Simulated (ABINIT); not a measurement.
## GdO: single point with PBE+U

GdO:

```xyz
2
Lattice="2.8018 0.0000 0.0000 0.0000 2.8018 0.0000 0.0000 0.0000 2.8018" Properties=species:S:1:pos:R:3 pbc="T T T"
Gd    0.0000    0.0000    0.0000
O     1.4009    1.4009    1.4009
```

The cell comes from a database or a generator and needn't be the stable form of this composition.

```
Program                   : ABINIT 10.8.3 (patched build)
Task                      : single point
Functional                : PBE
Potentials or basis       : unnamed-code PAW PBE default generated set, frozen core
Cutoff                    : 435 eV
k mesh                    : 7 × 7 × 7
Occupations               : gaussian, width 0.05 eV
Spin                      : collinear spin, ferromagnetic start
Starting moments          : [7.0, 0.0] μB
Hubbard terms             : Gd f U = 3 eV
Double counting (usepawu) : 1
Fine-grid cutoff          : 870.764 eV
```

- Pressure: 49.6 GPa
- Band gap on the k mesh: none (metal or under the smearing width)
- Net moment: 7.22 μB per cell
- Site moments: Gd +7.16; O -0.01 μB
- Valence electrons inside the program's atomic spheres: Gd 16.42; O 5.79

Levels at points of the mesh, in eV from the Fermi level:
Spin up:
```tsv
k point	band 12	band 13	band 14	band 15	band 16	band 17	band 18	band 19	band 20	band 21
(0.00, 0.00, 0.00)	-6.41	-4.14	-4.14	-4.14	-3.49	-3.49	2.83	7.46	7.46	7.46
```
Spin down:
```
           k point  band 6  band 7  band 8  band 9  band 10  band 11
(0.00, 0.00, 0.00)   -4.59   -4.59   -4.59   -2.40    -2.40     1.47
```

Eigenvalues of the final occupation matrices:
| site | spin | trace | eigenvalues |
| --- | --- | --- | --- |
| atom 1 | 1 | 6.97 | 0.99 0.99 0.99 0.99 0.99 0.99 1.01 |
| atom 1 | 2 | 0.12 | 0.01 0.01 0.01 0.02 0.02 0.02 0.03 |

Wall time 110 s on 1 thread of Arm Neoverse V2 (shared host), peak memory 0.3 GiB.

Caveat: the pressure on the cell as given is tens of GPa; spin-orbit coupling is left out, which moves the levels of the heavy elements; a cell with one magnetic atom can't hold antiferromagnetic order, which such compounds often take. The state reached can hang on the start; a lower one may exist.
